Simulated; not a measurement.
# YCu: the cost of one run

Computed with an electronic-structure code (DFT PBE, scalar-relativistic, plane waves, PAW, unless a step's input says otherwise).

### Step 1. The starting structure

Symmetry: Fm-3m, No. 225, cubic system. Conventional cell: a = 7.286 Å, b = 7.286 Å, c = 7.286 Å, α = 90.00°, β = 90.00°, γ = 90.00°. Y (site symmetry m-3m) is surrounded by 6 Cu at 3.64 Å. Cu (site symmetry m-3m) has 6 Y at 3.64 Å as nearest neighbours.

Structure file:

```cif
data_structure
_symmetry_space_group_name_H-M 'Fm-3m'
_symmetry_Int_Tables_number 225
_cell_length_a 7.2863
_cell_length_b 7.2863
_cell_length_c 7.2863
_cell_angle_alpha 90.000
_cell_angle_beta 90.000
_cell_angle_gamma 90.000
_cell_volume 386.83
loop_
_atom_site_label
_atom_site_type_symbol
_atom_site_symmetry_multiplicity
_atom_site_Wyckoff_symbol
_atom_site_fract_x
_atom_site_fract_y
_atom_site_fract_z
_atom_site_occupancy
Y1 Y 4 b 0.50000 0.00000 0.00000 1
Cu1 Cu 4 a 0.00000 0.00000 0.00000 1
```

Recipe of the guess: random cell by space group and Wyckoff sites (Fm-3m, No. 225). The dimensions are guesses.

### Step 2. Probe: one point on a coarse mesh

input.yaml

```yaml
crystal:
  lattice:
    - [0.0, 3.64314112, 3.64314112]
    - [3.64314112, 0.0, 3.64314112]
    - [3.64314112, 3.64314112, 0.0]
  atoms:
    - { symbol: "Y", position: [0.5, 0.5, 0.5] }
    - { symbol: Cu, position: [0.0, 0.0, 0.0] }
basis:
  ecutwfc: 420
kpoints:
  mp_grid: { grid: [4, 4, 4] }
hamiltonian:
  xc: pbe
scf:
  occupations: { method: gaussian, width: 0.1 }
  lower_state_search: "off"
output:
  forces: true
  stress: true
  eigenvalues: true
```

Started as:

```bash
$ dft run input.yaml --threads 1 --pin off --max-ram 2048MiB --backend cpu --events-out ev --progress --plain --runs-dir out
```

Q: Estimate wall time and peak memory on 1 thread of Intel Xeon 6975P-C (Granite Rapids), shared host.

About 1 s, with a peak of 0.38 GiB.
